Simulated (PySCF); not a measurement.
# P10Ra (Ra(P5)2): the cost of one run

The runs use PySCF 2.14.0; PBE, Ra CRENBL with ECP78, P def2-SVP; scalar-relativistic core potentials, no spin–orbit coupling.

4 further runs of the same task are left out: 2 for a known fault of the program, 2 that didn't finish.

### Step 1. Where the work starts

11 atoms, charge 0, spin multiplicity 1.

Bond lengths: Ra1–P2 3.270 Å, Ra1–P3 3.270 Å, Ra1–P4 3.270 Å, Ra1–P5 3.270 Å, Ra1–P6 3.270 Å, Ra1–P7 3.270 Å, Ra1–P8 3.270 Å, Ra1–P9 3.270 Å, Ra1–P10 3.270 Å, Ra1–P11 3.270 Å, P2–P3 2.116 Å, P2–P6 2.116 Å, P3–P4 2.116 Å, P4–P5 2.116 Å, P5–P6 2.116 Å, P7–P8 2.116 Å, P7–P11 2.116 Å, P8–P9 2.116 Å and more. Angles: P2–Ra1–P3 37.8°, P2–Ra1–P4 63.1°, P2–Ra1–P5 63.1°, P2–Ra1–P6 37.8°, P2–Ra1–P7 180.0°, P2–Ra1–P8 142.2°, P2–Ra1–P9 116.9°, P2–Ra1–P10 116.9°, P2–Ra1–P11 142.2°, P3–Ra1–P4 37.8°, P3–Ra1–P5 63.1°, P3–Ra1–P6 63.1°, P3–Ra1–P7 142.2°, P3–Ra1–P8 116.9°, P3–Ra1–P9 116.9°, P3–Ra1–P10 142.2°, P3–Ra1–P11 180.0°, P4–Ra1–P5 37.8° and more.

Coordinates:

```
Ra    0.0000    0.0000    0.0000
P     0.0000    1.8000    2.7300
P    -1.7119    0.5562    2.7300
P    -1.0580   -1.4562    2.7300
P     1.0580   -1.4562    2.7300
P     1.7119    0.5562    2.7300
P     0.0000   -1.8000   -2.7300
P    -1.7119   -0.5562   -2.7300
P    -1.0580    1.4562   -2.7300
P     1.0580    1.4562   -2.7300
P     1.7119   -0.5562   -2.7300
```

Formal oxidation states: Ra +2.

### Step 2. SCF at the start, singlet

Contents of run.py (the lines that set the calculation):

```python
mol = gto.M(atom='''
Ra     0.00000     0.00000     0.00000
P      0.00000     1.80000     2.73000
P     -1.71190     0.55620     2.73000
P     -1.05800    -1.45620     2.73000
P      1.05800    -1.45620     2.73000
P      1.71190     0.55620     2.73000
P      0.00000    -1.80000    -2.73000
P     -1.71190    -0.55620    -2.73000
P     -1.05800     1.45620    -2.73000
P      1.05800     1.45620    -2.73000
P      1.71190    -0.55620    -2.73000''',
    basis={'Ra': 'CRENBL', 'P': 'def2-SVP'},
    ecp={'Ra': 'CRENBL'},
    charge=0, spin=0)
mf = dft.RKS(mol, xc='PBE')
mf.grids.atom_grid = (50, 194)
mf = mf.density_fit()  # fitting sets: Ra AutoAux, P def2-universal-JKFIT
mf.conv_tol = 1e-08; mf.max_cycle = 55
mf.kernel(dm0)  # dm0: free metal ions and neutral atoms
```

Launch:

```
OMP_NUM_THREADS=4 python run.py
```

**Question.** How long does this run take on 4 threads of Intel Xeon Platinum 8488C (Sapphire Rapids), shared host, and how much memory does it need?

About 8.8 s, with a peak of 0.9 GiB.
